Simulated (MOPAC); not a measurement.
**PM6-D3H4X run of C4H12O4Si (tetramethyl orthosilicate (TMOS))**

What is the adiabatic ionisation energy of C4H12O4Si (tetramethyl orthosilicate (TMOS)) at PM6-D3H4X? 

Program for the calculation: MOPAC 23.2.5.

13 further runs of the same task are left out: 1 that didn't finish, 12 set aside as unsound or not needed.

### Step 1. Starting point

C4H12O4Si has 21 atoms, charge 0, and is taken as a singlet. As SMILES, `CO[Si](OC)(OC)OC`. All atoms were displaced at random from a relaxed shape. The run starts from this shape.

Some bond lengths: C1–O2 1.410 Å, O2–Si3 1.650 Å, Si3–O4 1.619 Å, O4–C5 1.387 Å, Si3–O6 1.624 Å, O6–C7 1.407 Å, Si3–O8 1.598 Å, O8–C9 1.397 Å, C1–H10 1.061 Å, C1–H11 1.098 Å, C1–H12 1.097 Å, C5–H13 1.069 Å, C5–H14 1.099 Å, C5–H15 1.098 Å, C7–H16 1.067 Å, C7–H17 1.085 Å. Some angles: C1–O2–Si3 127.8°, O2–Si3–O4 116.3°, O2–Si3–O6 105.6°, O2–Si3–O8 105.4°, O4–Si3–O6 105.5°, O4–Si3–O8 106.8°, O6–Si3–O8 117.7°, Si3–O4–C5 129.1°, Si3–O6–C7 127.7°, Si3–O8–C9 128.1°.

### Step 2. A geometry optimisation at PM6-D3H4X

Input file calc.mop:

```
PM6-D3H4X DISP GRADIENTS CYCLES=300 PRECISE GNORM=0.01 AUX(PRECISION=6) THREADS=1
C4H12O4Si
CO[Si](OC)(OC)OC
C 1.796692 1 -1.668637 1 -1.211317 1
O 0.494131 1 -1.347773 1 -0.776704 1
Si -0.003071 1 0.016185 1 0.007210 1
O -0.080763 1 1.367644 1 -0.881191 1
C -0.973808 1 1.703417 1 -1.887995 1
O -1.527846 1 -0.282725 1 0.477840 1
C -2.019390 1 -1.432751 1 1.122477 1
O 1.088833 1 0.273324 1 1.144831 1
C 1.222015 1 1.388516 1 1.974983 1
H 2.085058 1 -1.037464 1 -2.014113 1
H 1.773083 1 -2.718879 1 -1.532210 1
H 2.487013 1 -1.523953 1 -0.371706 1
H -0.820139 1 2.722175 1 -2.171749 1
H -2.004452 1 1.574144 1 -1.528103 1
H -0.852449 1 1.048472 1 -2.761223 1
H -1.737279 1 -2.312369 1 0.588332 1
H -1.613958 1 -1.492892 1 2.127141 1
H -3.120955 1 -1.320937 1 1.160981 1
H 0.371103 1 1.475016 1 2.668742 1
H 1.248672 1 2.324674 1 1.367595 1
H 2.153684 1 1.310653 1 2.547379 1
```

Launch:

```bash
$ mopac calc.mop
```

calc.out:

```text
MOPAC v23.2.5
PM6-D3H4X CALCULATION RESULTS
[...]
 *  GNORM      - EXIT WHEN GRADIENT NORM DROPS BELOW 0.010
[...]
           Empirical Formula: C4 H12 O4 Si  =    21 atoms
      MOLECULAR POINT GROUP   :   C1
[...]
 CYCLE:     1 TIME:   0.016 TIME LEFT:  2.00D  GRAD.:   107.247 HEAT: -234.5516
[...]
 CYCLE:   155 TIME:   0.008 TIME LEFT:  2.00D  GRAD.:     0.005 HEAT: -249.0570
[...]
     SCF FIELD WAS ACHIEVED
[...]
                              SUM =       -249.05696 KCAL/MOL = FINAL HEAT OF FORMATION
          TOTAL ENERGY            =      -1895.91201 EV
          ELECTRONIC ENERGY       =      -8472.21328 EV
          CORE-CORE REPULSION     =       6576.30127 EV
          COSMO AREA              =        193.35 SQUARE ANGSTROMS
          COSMO VOLUME            =        189.39 CUBIC ANGSTROMS
          GRADIENT NORM           =          0.00461          =       0.00101 PER ATOM
          IONIZATION POTENTIAL    =          9.935793 EV
          HOMO LUMO ENERGIES (EV) =         -9.936  0.494
          NO. OF FILLED LEVELS    =         28
          MOLECULAR WEIGHT        =        152.2219         POINT GROUP:  C2
[...]
                             CARTESIAN COORDINATES
   1    C        1.651820840    -2.039836741    -1.364234394
   2    O        0.814729891    -1.139988947    -0.700394835
   3   Si        0.012837348     0.003543404    -0.056123801
   4    O       -0.386605293     1.159578816    -0.988755686
   5    C       -0.807230318     2.071651263    -1.959512314
   6    O       -1.413039592    -0.524953115     0.538005727
   7    C       -1.849552217    -1.635732394     1.302427879
   8    O        0.977253330     0.517507630     1.156638049
   9    C        0.991523442     1.615769028     2.052307238
  10    H        1.830004415    -1.627122026    -2.384339046
  11    H        1.102654836    -3.009978427    -1.390353934
  12    H        2.590537496    -2.100288765    -0.763911474
  13    H       -0.342214974     3.047882658    -1.687155460
[...]
              NET ATOMIC CHARGES AND DIPOLE CONTRIBUTIONS
  ATOM NO.   TYPE          CHARGE      No. of ELECS.   s-Pop       p-Pop       d-Pop
    1          C          -0.073020        4.0730     1.10575     2.96727
    2          O          -0.363513        6.3635     1.57535     4.78817
    3         Si           0.290829        3.7092     0.73375     1.27231     1.70311
    4          O          -0.363475        6.3635     1.57538     4.78810
    5          C          -0.073014        4.0730     1.10575     2.96726
    6          O          -0.423689        6.4237     1.68279     4.74090
    7          C          -0.081800        4.0818     1.10200     2.97980
    8          O          -0.423667        6.4237     1.68263     4.74103
    9          C          -0.081767        4.0818     1.10200     2.97976
   10          H           0.134297        0.8657     0.86570
   11          H           0.134488        0.8655     0.86551
   12          H           0.140104        0.8599     0.85990
[...]
 DIPOLE           X         Y         Z       TOTAL
 POINT-CHG.     0.247     0.008    -0.962     0.993
 HYBRID        -0.001     0.000     0.006     0.006
 SUM            0.245     0.008    -0.956     0.987
[...]
 * JOB ENDED NORMALLY *
[...]
```

It took 2 s on 1 thread of AMD EPYC 7R43 (Zen 3), shared host.

Steps, from the record of the run:

| step | energy from the first frame kept (eV) | largest force (eV/Å) |
| --- | --- | --- |
| 0 | 0.0000 | 1.6784 |
| 7 | -0.4007 | 0.5253 |
| 14 | -0.5621 | 0.5578 |
| 21 | -0.6052 | 0.1032 |
| 28 | -0.6082 | 0.0196 |
| 35 | -0.6102 | 0.0565 |
| 42 | -0.6122 | 0.0178 |
| 49 | -0.6124 | 0.0067 |
| 56 | -0.6127 | 0.0141 |
| 63 | -0.6129 | 0.0027 |
| 70 | -0.6130 | 0.1506 |
| 77 | -0.6165 | 0.0487 |
| 84 | -0.6194 | 0.1257 |
| 91 | -0.6261 | 0.0234 |
| 98 | -0.6266 | 0.0220 |
| 105 | -0.6280 | 0.0073 |
| 112 | -0.6282 | 0.0181 |
| 119 | -0.6288 | 0.0078 |
| 126 | -0.6288 | 0.0032 |
| 133 | -0.6289 | 0.0041 |
| 140 | -0.6290 | 0.0014 |
| 147 | -0.6290 | 0.0045 |
| 154 | -0.6290 | 0.0001 |

After the run. Some bond lengths: C1–O2 1.397 Å, O2–Si3 1.538 Å, Si3–O4 1.538 Å, O4–C5 1.397 Å, Si3–O6 1.633 Å, O6–C7 1.417 Å, Si3–O8 1.632 Å, O8–C9 1.417 Å, C1–H10 1.115 Å, C1–H11 1.115 Å, C1–H12 1.116 Å, C5–H13 1.115 Å, C5–H14 1.116 Å, C5–H15 1.115 Å, C7–H16 1.113 Å, C7–H17 1.113 Å. Some angles: C1–O2–Si3 172.1°, O2–Si3–O4 116.1°, O2–Si3–O6 111.5°, O2–Si3–O8 103.7°, O4–Si3–O6 103.7°, O4–Si3–O8 111.5°, O6–Si3–O8 110.3°, Si3–O4–C5 172.0°, Si3–O6–C7 136.0°, Si3–O8–C9 136.0°.

### Step 3. The doublet cation: a structure relaxation at PM6-D3H4X

Input file calc.mop:

```
PM6-D3H4X UHF CYCLES=300 GNORM=0.05 DISP DOUBLET CHARGE=1 AUX(PRECISION=6) THREADS=1
C4H12O4Si, PM6-D3H4X

C 1.651821 1 -2.039837 1 -1.364234 1
O 0.814730 1 -1.139989 1 -0.700395 1
Si 0.012837 1 0.003543 1 -0.056124 1
O -0.386605 1 1.159579 1 -0.988756 1
C -0.807230 1 2.071651 1 -1.959512 1
O -1.413040 1 -0.524953 1 0.538006 1
C -1.849552 1 -1.635732 1 1.302428 1
O 0.977253 1 0.517508 1 1.156638 1
C 0.991523 1 1.615769 1 2.052307 1
H 1.830004 1 -1.627122 1 -2.384339 1
H 1.102655 1 -3.009978 1 -1.390354 1
H 2.590537 1 -2.100289 1 -0.763911 1
H -0.342215 1 3.047883 1 -1.687155 1
H -1.921270 1 2.102665 1 -1.903055 1
H -0.445575 1 1.690585 1 -2.942711 1
H -1.653643 1 -2.561493 1 0.716578 1
H -1.303433 1 -1.630491 1 2.272699 1
H -2.940591 1 -1.446873 1 1.434392 1
H 0.045822 1 1.602050 1 2.639803 1
H 1.101502 1 2.549928 1 1.457422 1
H 1.884410 1 1.418286 1 2.690428 1
```

Launch:

```bash
$ mopac calc.mop
```

calc.out, cut to the lines that bear on the results:

```text
MOPAC v23.2.5
PM6-D3H4X CALCULATION RESULTS
[...]
 *  GNORM      - EXIT WHEN GRADIENT NORM DROPS BELOW 0.050
[...]
           Empirical Formula: C4 H12 O4 Si  =    21 atoms
      MOLECULAR POINT GROUP   :   C2
[...]
 CYCLE:     1 TIME:   0.031 TIME LEFT:  2.00D  GRAD.:    99.794 HEAT: -31.43801
[...]
 CYCLE:   217 TIME:   0.008 TIME LEFT:  2.00D  GRAD.:     0.029 HEAT: -52.75702
[...]
     SCF FIELD WAS ACHIEVED
[...]
                              SUM =        -52.75702 KCAL/MOL = FINAL HEAT OF FORMATION
          TOTAL ENERGY            =      -1887.38110 EV
          ELECTRONIC ENERGY       =      -8429.45053 EV
          CORE-CORE REPULSION     =       6542.06944 EV
          COSMO AREA              =        194.57 SQUARE ANGSTROMS
          COSMO VOLUME            =        188.79 CUBIC ANGSTROMS
          GRADIENT NORM           =          0.02863          =       0.00625 PER ATOM
          IONIZATION POTENTIAL    =         14.675499 EV
          ALPHA SOMO LUMO (EV)    =        -14.712 -4.776
          BETA  SOMO LUMO (EV)    =        -14.675 -7.164
          NO. OF ALPHA ELECTRONS  =         28
          NO. OF BETA  ELECTRONS  =         27
          MOLECULAR WEIGHT        =        152.2219         POINT GROUP:  C1
[...]
                             CARTESIAN COORDINATES
[...]
              NET ATOMIC CHARGES AND DIPOLE CONTRIBUTIONS
  ATOM NO.   TYPE          CHARGE      No. of ELECS.   s-Pop       p-Pop       d-Pop
    1          C          -0.083247        4.0832     1.12149     2.96176
    2          O          -0.350308        6.3503     1.58436     4.76595
    3         Si           0.421083        3.5789     0.69149     1.22116     1.66626
    4          O          -0.387105        6.3871     1.59148     4.79562
    5          C          -0.080867        4.0809     1.11982     2.96105
    6          O          -0.358600        6.3586     1.58801     4.77059
    7          C          -0.083840        4.0838     1.12108     2.96276
    8          O           0.062945        5.9371     1.84011     4.09695
    9          C          -0.269038        4.2690     1.13314     3.13590
   10          H           0.160187        0.8398     0.83981
   11          H           0.161739        0.8383     0.83826
   12          H           0.159537        0.8405     0.84046
[...]
                    (S**2)  =    0.766740
[...]
 * JOB ENDED NORMALLY *
[...]
```

It took 3.3 s on 1 thread of AMD EPYC 7R43 (Zen 3), shared host.

The path in brief:

| step | energy from the first frame kept (eV) | largest force (eV/Å) |
| --- | --- | --- |
| 0 | 0.0000 | 3.1630 |
| 9 | -0.6849 | 0.3899 |
| 18 | -0.7622 | 0.2231 |
| 27 | -0.8594 | 0.2169 |
| 36 | -0.8823 | 0.1055 |
| 45 | -0.9005 | 0.0584 |
| 54 | -0.9128 | 0.0786 |
| 63 | -0.9171 | 0.0535 |
| 72 | -0.9199 | 0.0552 |
| 81 | -0.9213 | 0.0180 |
| 90 | -0.9221 | 0.0254 |
| 99 | -0.9225 | 0.0062 |
| 108 | -0.9226 | 0.0043 |
| 117 | -0.9227 | 0.0069 |
| 126 | -0.9225 | 0.0543 |
| 135 | -0.9230 | 0.0043 |
| 144 | -0.9230 | 0.0299 |
| 153 | -0.9235 | 0.0469 |
| 162 | -0.9241 | 0.0069 |
| 171 | -0.9243 | 0.0033 |
| 180 | -0.9244 | 0.0021 |
| 189 | -0.9244 | 0.0061 |
| 198 | -0.9244 | 0.0045 |
| 207 | -0.9244 | 0.0379 |
| 216 | -0.9245 | 0.0006 |

After the run. Some bond lengths: C1–O2 1.420 Å, O2–Si3 1.512 Å, Si3–O4 1.529 Å, O4–C5 1.418 Å, Si3–O6 1.518 Å, O6–C7 1.419 Å, Si3–O8 1.867 Å, O8–C9 1.383 Å, C1–H10 1.116 Å, C1–H11 1.116 Å, C1–H12 1.116 Å, C5–H13 1.115 Å, C5–H14 1.116 Å, C5–H15 1.117 Å, C7–H16 1.116 Å, C7–H17 1.115 Å. Some angles: C1–O2–Si3 172.6°, O2–Si3–O4 115.8°, O2–Si3–O6 117.3°, O2–Si3–O8 97.9°, O4–Si3–O6 115.5°, O4–Si3–O8 107.0°, O6–Si3–O8 99.3°, Si3–O4–C5 168.8°, Si3–O6–C7 170.6°, Si3–O8–C9 120.1°.

### Step 4. Outcome

At PM6-D3H4X:

```
                                                               quantity            value
                              run 1, PM6-D3H4X: total energy at the end     -69.67348 Eh
                                        run 1, PM6-D3H4X: dipole moment           0.99 D
                                          run 1, PM6-D3H4X: HOMO energy         -9.94 eV
                                          run 1, PM6-D3H4X: LUMO energy          0.49 eV
                                        run 1, PM6-D3H4X: HOMO–LUMO gap         10.43 eV
                                    run 1, PM6-D3H4X: dispersion energy     -9.16 kJ/mol
                                    run 1, PM6-D3H4X: heat of formation  -249.1 kcal/mol
                                doublet cation: total energy at the end     -69.35998 Eh
                             doublet cation: HOMO energy (over α and β)        -14.68 eV
                             doublet cation: LUMO energy (over α and β)         -7.16 eV
                                      doublet cation: dispersion energy     -8.48 kJ/mol
                                      doublet cation: heat of formation   -52.8 kcal/mol
                                                   doublet cation: ⟨S²⟩            0.767
adiabatic ionisation energy (to the doublet cation, no zero-point term)         8.512 eV
```

The adiabatic ionisation energy (to the doublet cation, no zero-point term) is 8.51 eV (196 kcal/mol). The optimisation (run 1, PM6-D3H4X) took 154 steps and changed the energy by -0.629 eV. The optimisation (doublet cation) took 216 steps and changed the energy by -0.924 eV.
